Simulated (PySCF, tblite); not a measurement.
# SiF4: changes of charge, part 3 of 3

tblite 0.8.0 and PySCF 2.14.0. Atoms count from 0. The steps go on from the part before.

## 16. Changes of charge: wB97X-D3(BJ)/ma-def2-TZVP

This step combines the energies above: geometries from PBE0-D3(BJ)/def2-SVP, zero-point and thermal terms from PBE0-D3(BJ)/def2-SVP.

The job: settings as JSON, then the geometry in Å.

```
{"job": {"kind": "rx", "dirs": [1], "geom": {"xc": "PBE0", "basis": "def2-SVP", "d3": "d3bj", "grid": 1}, "hess": 1, "level": {"xc": "wB97X", "basis": "ma-def2-TZVP", "d3": "d3bj", "solvents": ["dimethylsulfoxide"]}}, "charge": 0, "multiplicity": 1}
F      1.552397    -0.255307     0.217703
Si     0.003413     0.000712    -0.006958
F     -0.247713     1.552743    -0.214607
F     -0.805958    -0.501103     1.261594
F     -0.483131    -0.791788    -1.291978
```

Output (the driver's rows laid out field by field):

```text
ionisation and electron attachment, wB97X-D3(BJ)/ma-def2-TZVP // PBE0-D3(BJ)/def2-SVP

row 1
  change                  oxidation
  charge                  1
  multiplicity            2
  vertical_ev             15.9541
  vertical_s2             0.758
  formula                 F4Si
  smiles                  F[Si](F)(F)[F+]
  kept                    yes
  pieces                  1
  point_group             C2v
  adiabatic_electronic_ev 15.2917
  adiabatic_ev            15.251
  free_energy_ev          15.1755
  s2                      0.757
  bonds_moved             1 2 1.586 1.673; 0 1 1.586 1.672; 1 4 1.586 1.547; 1 3 1.586 1.547
  spin_on                 2 F 0.514; 0 F 0.511
  charge_moved            2 F 0.372; 0 F 0.371; 1 Si 0.088; 4 F 0.085
  vertical_back_ev        13.4219
  relaxation_parent_ev    1.8698
  relaxation_ion_ev       0.6624
  reorganisation_ev       2.5322
  solution                solvent dimethylsulfoxide, absolute_potential_v 12.5162, solvation_parent_kj -5.82, solvation_ion_kj -262.4
```

Wall time 4.3 min (1 thread of Arm Neoverse V1, shared host); peak memory 0.65 GiB.

Energy taken up on oxidation, or given off on reduction (eV; adiabatic with zero-point energy):

```csv
change,product,vertical,adiabatic,free energy,reorganisation,⟨S²⟩
oxidation (multiplicity 2),F[Si](F)(F)[F+],15.95,15.25,15.18,2.53,0.76
```

On oxidation to multiplicity 2 charge changes most on F2 (+0.37 e), F0 (+0.37 e), Si1 (+0.09 e); the spin sits on F2 (0.51), F0 (0.51); the bond Si1–F2 goes from 1.586 to 1.673 Å; the absolute potential is 12.52 V in dimethylsulfoxide.

## 17. Single point (SiF4): CAM-B3LYP-D3(BJ)/pcseg-1

Geometry: PBE0-D3(BJ)/def2-SVP.

The job: settings as JSON, then the geometry in Å.

```
{"job": {"kind": "sp", "xc": "CAM-B3LYP", "basis": "pcseg-1", "d3": "d3bj", "grid": 3, "scf": {"guess": "atom"}}, "charge": 0, "multiplicity": 1}
F      1.552397    -0.255307     0.217703
Si     0.003413     0.000712    -0.006958
F     -0.247713     1.552743    -0.214607
F     -0.805958    -0.501103     1.261594
F     -0.483131    -0.791788    -1.291978
```

Standard output:

```text
final grid: 76232 points
cycle   1  E = -688.7823281777  dE =  5.301e-01  |g| = 1.009e+00  |ddm| = 2.480e+00
cycle   2  E = -688.7125166104  dE =  6.981e-02  |g| = 1.248e+00  |ddm| = 1.372e+00
cycle   3  E = -688.9481344946  dE = -2.356e-01  |g| = 1.438e-02  |ddm| = 7.279e-01
cycle   4  E = -688.9481870887  dE = -5.259e-05  |g| = 3.946e-03  |ddm| = 1.959e-02
cycle   5  E = -688.9481905266  dE = -3.438e-06  |g| = 3.938e-04  |ddm| = 4.970e-03
cycle   6  E = -688.9481905783  dE = -5.172e-08  |g| = 1.537e-04  |ddm| = 7.333e-04
cycle   7  E = -688.9481905815  dE = -3.195e-09  |g| = 8.222e-05  |ddm| = 1.382e-04
converged SCF energy = -688.9481905815
```

It took 2.2 s on 1 thread of Arm Neoverse V1, shared host; peak memory 0.43 GiB.

## 18. Single point (SiF₄+ (doublet)): CAM-B3LYP-D3(BJ)/pcseg-1

Geometry: PBE0-D3(BJ)/def2-SVP, that of another charge or spin state.

The job: settings as JSON, then the geometry in Å.

```
{"job": {"kind": "sp", "xc": "CAM-B3LYP", "basis": "pcseg-1", "d3": "d3bj", "grid": 3, "scf": {"guess": "atom"}}, "charge": 1, "multiplicity": 2}
F      1.552397    -0.255307     0.217703
Si     0.003413     0.000712    -0.006958
F     -0.247713     1.552743    -0.214607
F     -0.805958    -0.501103     1.261594
F     -0.483131    -0.791788    -1.291978
```

Standard output:

```text
final grid: 76232 points
cycle   1  E = -688.2614999564  dE =  1.051e+00  |g| = 4.993e-01  |ddm| = 1.842e+00
cycle   2  E = -688.2256658541  dE =  3.583e-02  |g| = 6.452e-01  |ddm| = 8.751e-01
cycle   3  E = -688.3535630821  dE = -1.279e-01  |g| = 1.343e-01  |ddm| = 4.552e-01
cycle   4  E = -688.3591639137  dE = -5.601e-03  |g| = 4.523e-02  |ddm| = 1.099e-01
cycle   5  E = -688.3598519156  dE = -6.880e-04  |g| = 7.107e-03  |ddm| = 2.629e-02
cycle   6  E = -688.3599054838  dE = -5.357e-05  |g| = 6.830e-03  |ddm| = 1.373e-02
cycle   7  E = -688.3599331519  dE = -2.767e-05  |g| = 4.217e-03  |ddm| = 6.660e-03
cycle   8  E = -688.3599804856  dE = -4.733e-05  |g| = 3.386e-03  |ddm| = 1.375e-02
cycle   9  E = -688.3600243590  dE = -4.387e-05  |g| = 3.147e-03  |ddm| = 1.385e-02
cycle  10  E = -688.3600689172  dE = -4.456e-05  |g| = 2.742e-03  |ddm| = 1.442e-02
cycle  11  E = -688.3601676636  dE = -9.875e-05  |g| = 2.203e-03  |ddm| = 3.309e-02
cycle  12  E = -688.3602261843  dE = -5.852e-05  |g| = 1.979e-03  |ddm| = 1.961e-02
cycle  13  E = -688.3603794769  dE = -1.533e-04  |g| = 2.141e-03  |ddm| = 5.292e-02
cycle  14  E = -688.3604343424  dE = -5.487e-05  |g| = 2.259e-03  |ddm| = 2.000e-02
cycle  15  E = -688.3604108786  dE =  2.346e-05  |g| = 2.147e-03  |ddm| = 8.449e-03
cycle  16  E = -688.3604081163  dE =  2.762e-06  |g| = 2.257e-03  |ddm| = 9.522e-04
cycle  17  E = -688.3604425498  dE = -3.443e-05  |g| = 1.973e-03  |ddm| = 1.253e-02
cycle  18  E = -688.3607627125  dE = -3.202e-04  |g| = 4.130e-03  |ddm| = 1.414e-01
cycle  19  E = -688.3608289432  dE = -6.623e-05  |g| = 2.345e-03  |ddm| = 3.945e-02
cycle  20  E = -688.3608013125  dE =  2.763e-05  |g| = 7.229e-03  |ddm| = 1.055e-02
cycle  21  E = -688.3608858999  dE = -8.459e-05  |g| = 6.754e-03  |ddm| = 1.575e-01
cycle  22  E = -688.3609132942  dE = -2.739e-05  |g| = 2.961e-03  |ddm| = 3.085e-02
cycle  23  E = -688.3609186108  dE = -5.317e-06  |g| = 8.710e-04  |ddm| = 9.123e-03
cycle  24  E = -688.3609197014  dE = -1.091e-06  |g| = 1.127e-03  |ddm| = 4.568e-03
cycle  25  E = -688.3609211387  dE = -1.437e-06  |g| = 4.904e-04  |ddm| = 6.546e-03
cycle  26  E = -688.3609217495  dE = -6.108e-07  |g| = 2.641e-04  |ddm| = 5.489e-03
cycle  27  E = -688.3609219490  dE = -1.995e-07  |g| = 1.322e-04  |ddm| = 1.374e-03
cycle  28  E = -688.3609219711  dE = -2.207e-08  |g| = 9.326e-05  |ddm| = 2.702e-03
cycle  29  E = -688.3609220424  dE = -7.132e-08  |g| = 7.647e-05  |ddm| = 7.656e-04
cycle  30  E = -688.3609221092  dE = -6.681e-08  |g| = 1.084e-04  |ddm| = 6.088e-04
cycle  31  E = -688.3609222520  dE = -1.428e-07  |g| = 9.405e-05  |ddm| = 1.463e-03
cycle  32  E = -688.3609224151  dE = -1.630e-07  |g| = 6.564e-05  |ddm| = 2.983e-03
cycle  33  E = -688.3609224807  dE = -6.567e-08  |g| = 5.534e-05  |ddm| = 1.912e-03
cycle  34  E = -688.3609225277  dE = -4.696e-08  |g| = 5.425e-05  |ddm| = 8.341e-04
cycle  35  E = -688.3609225438  dE = -1.616e-08  |g| = 4.395e-05  |ddm| = 1.134e-03
cycle  36  E = -688.3609225700  dE = -2.612e-08  |g| = 4.618e-05  |ddm| = 6.806e-04
cycle  37  E = -688.3609225950  dE = -2.505e-08  |g| = 4.239e-05  |ddm| = 6.344e-04
cycle  38  E = -688.3609226542  dE = -5.922e-08  |g| = 2.733e-05  |ddm| = 2.343e-03
cycle  39  E = -688.3609226771  dE = -2.292e-08  |g| = 2.685e-05  |ddm| = 1.676e-03
cycle  40  E = -688.3609226973  dE = -2.012e-08  |g| = 1.564e-05  |ddm| = 1.593e-03
cycle  41  E = -688.3609227000  dE = -2.701e-09  |g| = 6.802e-06  |ddm| = 6.230e-04
converged SCF energy = -688.3609227000
```

It took 17 s on 1 thread of Arm Neoverse V1, shared host; peak memory 0.44 GiB.

## 19. Single point (SiF4): CAM-B3LYP-D3(BJ)/pcseg-1

Geometry: PBE0-D3(BJ)/def2-SVP, that of another charge or spin state.

The job: settings as JSON, then the geometry in Å.

```
{"job": {"kind": "sp", "xc": "CAM-B3LYP", "basis": "pcseg-1", "d3": "d3bj", "grid": 3, "scf": {"guess": "atom"}}, "charge": 0, "multiplicity": 1}
F      1.503799     0.063565     0.082700
Si    -0.151401    -0.155477    -0.007686
F      0.085266     1.491916    -0.179245
F     -0.790165    -0.540595     1.347728
F     -0.607194    -0.846909    -1.314390
```

Standard output:

```text
final grid: 76232 points
cycle   1  E = -688.6897282526  dE =  5.685e-01  |g| = 1.065e+00  |ddm| = 2.479e+00
cycle   2  E = -688.5841557681  dE =  1.056e-01  |g| = 1.388e+00  |ddm| = 1.579e+00
cycle   3  E = -688.8822890856  dE = -2.981e-01  |g| = 4.058e-02  |ddm| = 8.577e-01
cycle   4  E = -688.8824328561  dE = -1.438e-04  |g| = 3.194e-02  |ddm| = 4.236e-02
cycle   5  E = -688.8825903175  dE = -1.575e-04  |g| = 2.124e-03  |ddm| = 1.775e-02
cycle   6  E = -688.8825914675  dE = -1.150e-06  |g| = 4.056e-04  |ddm| = 2.503e-03
cycle   7  E = -688.8825915278  dE = -6.021e-08  |g| = 8.066e-05  |ddm| = 7.185e-04
cycle   8  E = -688.8825915302  dE = -2.466e-09  |g| = 1.377e-05  |ddm| = 1.385e-04
converged SCF energy = -688.8825915302
```

It took 2.4 s on 1 thread of Arm Neoverse V1, shared host; peak memory 0.44 GiB.

## 20. Single point (SiF₄+ (doublet), F[Si](F)(F)[F+]): CAM-B3LYP-D3(BJ)/pcseg-1

Geometry: PBE0-D3(BJ)/def2-SVP.

The job: settings as JSON, then the geometry in Å.

```
{"job": {"kind": "sp", "xc": "CAM-B3LYP", "basis": "pcseg-1", "d3": "d3bj", "grid": 3, "scf": {"guess": "atom"}}, "charge": 1, "multiplicity": 2}
F      1.503799     0.063565     0.082700
Si    -0.151401    -0.155477    -0.007686
F      0.085266     1.491916    -0.179245
F     -0.790165    -0.540595     1.347728
F     -0.607194    -0.846909    -1.314390
```

Standard output:

```text
final grid: 76232 points
cycle   1  E = -688.2621024318  dE =  9.961e-01  |g| = 5.616e-01  |ddm| = 1.833e+00
cycle   2  E = -688.2053586039  dE =  5.674e-02  |g| = 7.512e-01  |ddm| = 9.912e-01
cycle   3  E = -688.3827723356  dE = -1.774e-01  |g| = 5.026e-02  |ddm| = 5.009e-01
cycle   4  E = -688.3835559775  dE = -7.836e-04  |g| = 2.068e-02  |ddm| = 4.557e-02
cycle   5  E = -688.3837043776  dE = -1.484e-04  |g| = 6.553e-03  |ddm| = 1.544e-02
cycle   6  E = -688.3837234931  dE = -1.912e-05  |g| = 9.563e-04  |ddm| = 5.273e-03
cycle   7  E = -688.3837247961  dE = -1.303e-06  |g| = 9.786e-04  |ddm| = 2.149e-03
cycle   8  E = -688.3837251878  dE = -3.918e-07  |g| = 2.824e-04  |ddm| = 6.961e-04
cycle   9  E = -688.3837253446  dE = -1.567e-07  |g| = 9.720e-05  |ddm| = 6.496e-04
cycle  10  E = -688.3837253954  dE = -5.085e-08  |g| = 5.012e-05  |ddm| = 4.353e-04
cycle  11  E = -688.3837254125  dE = -1.713e-08  |g| = 2.091e-05  |ddm| = 3.335e-04
cycle  12  E = -688.3837254143  dE = -1.736e-09  |g| = 1.747e-05  |ddm| = 9.964e-05
converged SCF energy = -688.3837254143
```

Run time: 5.8 s. Hardware: 1 thread of Arm Neoverse V1, shared host; peak memory 0.44 GiB.

## 21. Single point (SiF₄): CAM-B3LYP-D3(BJ)/pcseg-1 in acetonitrile

Geometry: PBE0-D3(BJ)/def2-SVP.

The job: settings as JSON, then the geometry in Å.

```
{"job": {"kind": "sp", "xc": "CAM-B3LYP", "basis": "pcseg-1", "d3": "d3bj", "grid": 3, "solvent": "acetonitrile", "scf": {"guess": "atom"}}, "charge": 0, "multiplicity": 1}
F      1.552397    -0.255307     0.217703
Si     0.003413     0.000712    -0.006958
F     -0.247713     1.552743    -0.214607
F     -0.805958    -0.501103     1.261594
F     -0.483131    -0.791788    -1.291978
```

Standard output:

```text
final grid: 76232 points
cycle   1  E = -688.7870787793  dE =  5.256e-01  |g| = 1.004e+00  |ddm| = 2.478e+00
cycle   2  E = -688.7222750309  dE =  6.480e-02  |g| = 1.231e+00  |ddm| = 1.343e+00
cycle   3  E = -688.9508801101  dE = -2.286e-01  |g| = 1.492e-02  |ddm| = 7.073e-01
cycle   4  E = -688.9509357190  dE = -5.561e-05  |g| = 3.918e-03  |ddm| = 1.994e-02
cycle   5  E = -688.9509392642  dE = -3.545e-06  |g| = 3.554e-04  |ddm| = 5.115e-03
cycle   6  E = -688.9509393076  dE = -4.340e-08  |g| = 1.680e-04  |ddm| = 6.786e-04
cycle   7  E = -688.9509393116  dE = -4.000e-09  |g| = 7.234e-05  |ddm| = 1.343e-04
converged SCF energy = -688.9509393116
```

Run time: 2.3 s. Hardware: 1 thread of Arm Neoverse V1, shared host; peak memory 0.44 GiB.

## 22. Single point (SiF₄+ (doublet), F[Si](F)(F)[F+]): CAM-B3LYP-D3(BJ)/pcseg-1 in acetonitrile

Geometry: PBE0-D3(BJ)/def2-SVP.

The job: settings as JSON, then the geometry in Å.

```
{"job": {"kind": "sp", "xc": "CAM-B3LYP", "basis": "pcseg-1", "d3": "d3bj", "grid": 3, "solvent": "acetonitrile", "scf": {"guess": "atom"}}, "charge": 1, "multiplicity": 2}
F      1.503799     0.063565     0.082700
Si    -0.151401    -0.155477    -0.007686
F      0.085266     1.491916    -0.179245
F     -0.790165    -0.540595     1.347728
F     -0.607194    -0.846909    -1.314390
```

Standard output:

```text
final grid: 76232 points
cycle   1  E = -688.3689469225  dE =  8.894e-01  |g| = 5.492e-01  |ddm| = 1.832e+00
cycle   2  E = -688.3257550937  dE =  4.319e-02  |g| = 7.104e-01  |ddm| = 9.258e-01
cycle   3  E = -688.4830188331  dE = -1.573e-01  |g| = 4.541e-02  |ddm| = 4.577e-01
cycle   4  E = -688.4836705045  dE = -6.517e-04  |g| = 1.862e-02  |ddm| = 4.117e-02
cycle   5  E = -688.4837923951  dE = -1.219e-04  |g| = 6.497e-03  |ddm| = 1.440e-02
cycle   6  E = -688.4838110769  dE = -1.868e-05  |g| = 9.315e-04  |ddm| = 5.103e-03
cycle   7  E = -688.4838127244  dE = -1.648e-06  |g| = 7.547e-04  |ddm| = 2.225e-03
cycle   8  E = -688.4838130310  dE = -3.066e-07  |g| = 3.248e-04  |ddm| = 6.363e-04
cycle   9  E = -688.4838132787  dE = -2.477e-07  |g| = 1.257e-04  |ddm| = 8.305e-04
cycle  10  E = -688.4838133758  dE = -9.705e-08  |g| = 5.664e-05  |ddm| = 6.747e-04
cycle  11  E = -688.4838133973  dE = -2.153e-08  |g| = 2.471e-05  |ddm| = 4.076e-04
cycle  12  E = -688.4838133985  dE = -1.166e-09  |g| = 1.597e-05  |ddm| = 7.621e-05
converged SCF energy = -688.4838133985
```

It took 5.9 s on 1 thread of Arm Neoverse V1, shared host; peak memory 0.45 GiB.

## 23. Changes of charge: CAM-B3LYP-D3(BJ)/pcseg-1

This step combines the energies above: geometries from PBE0-D3(BJ)/def2-SVP, zero-point and thermal terms from PBE0-D3(BJ)/def2-SVP.

The job: settings as JSON, then the geometry in Å.

```
{"job": {"kind": "rx", "dirs": [1], "geom": {"xc": "PBE0", "basis": "def2-SVP", "d3": "d3bj", "grid": 1}, "hess": 1, "level": {"xc": "CAM-B3LYP", "basis": "pcseg-1", "d3": "d3bj", "grid": 3, "scf": {"guess": "atom"}, "solvents": ["acetonitrile"]}}, "charge": 0, "multiplicity": 1}
F      1.552397    -0.255307     0.217703
Si     0.003413     0.000712    -0.006958
F     -0.247713     1.552743    -0.214607
F     -0.805958    -0.501103     1.261594
F     -0.483131    -0.791788    -1.291978
```

Output (the driver's rows laid out field by field):

```text
ionisation and electron attachment, CAM-B3LYP-D3(BJ)/pcseg-1 // PBE0-D3(BJ)/def2-SVP

row 1
  change                  oxidation
  charge                  1
  multiplicity            2
  vertical_ev             15.9804
  vertical_s2             0.757
  formula                 F4Si
  smiles                  F[Si](F)(F)[F+]
  kept                    yes
  pieces                  1
  point_group             C2v
  adiabatic_electronic_ev 15.3599
  adiabatic_ev            15.3192
  free_energy_ev          15.2436
  s2                      0.756
  bonds_moved             1 2 1.586 1.673; 0 1 1.586 1.672; 1 4 1.586 1.547; 1 3 1.586 1.547
  spin_on                 2 F 0.513; 0 F 0.511
  charge_moved            2 F 0.367; 0 F 0.366; 4 F 0.091; 3 F 0.091
  vertical_back_ev        13.5748
  relaxation_parent_ev    1.785
  relaxation_ion_ev       0.6205
  reorganisation_ev       2.4055
  solution                solvent acetonitrile, absolute_potential_v 12.5949, solvation_parent_kj -7.22, solvation_ion_kj -262.78
```

It took 36 s on 1 thread of Arm Neoverse V1, shared host; peak memory 0.45 GiB.

Energy taken up on oxidation, or given off on reduction (eV; adiabatic with zero-point energy):

| change | product | vertical | adiabatic | free energy | reorganisation | ⟨S²⟩ |
| --- | --- | --- | --- | --- | --- | --- |
| oxidation (multiplicity 2) | F[Si](F)(F)[F+] | 15.98 | 15.32 | 15.24 | 2.41 | 0.76 |

On oxidation to multiplicity 2 charge changes most on F2 (+0.37 e), F0 (+0.37 e), F4 (+0.09 e); the spin sits on F2 (0.51), F0 (0.51); the bond Si1–F2 goes from 1.586 to 1.673 Å; the absolute potential is 12.59 V in acetonitrile.

## 24. What came out

This closing draws on all 3 parts.

| quantity | value |
| --- | --- |
| strongest single infrared mode (GFN2-xTB) | 1019 cm⁻¹, 309 km/mol |
| zero-point energy (GFN2-xTB) | 7.1 kcal/mol |
| point group | Td |
| rotational constants (main isotopes) | 3.97, 3.97, 3.96 GHz |
| surface potential, least and greatest | -0.29 V and 2.25 V |
| ionisation energy (wB97X-D3(BJ)/ma-def2-TZVP) | vertical 15.95 eV, adiabatic 15.25 eV |
| ionisation energy (CAM-B3LYP-D3(BJ)/pcseg-1) | vertical 15.98 eV, adiabatic 15.32 eV |

In words: All 9 modes are real, so the xTB geometry is a minimum. Unscaled tight-binding wavenumbers are off by several per cent, some by more. Its intensities can rank the bands wrongly. The optimisation took 6 steps and gained 0.042 eV; among the close pairs (by a distance rule), Si1–F4 changed most, from 1.566 to 1.586 Å (PBE0/def2-SVP). At wB97X-D3(BJ)/ma-def2-TZVP, relaxation with the zero-point term after oxidation moves the energy taken up from 15.95 eV (vertical) to 15.25 eV (adiabatic, with zero-point energy).
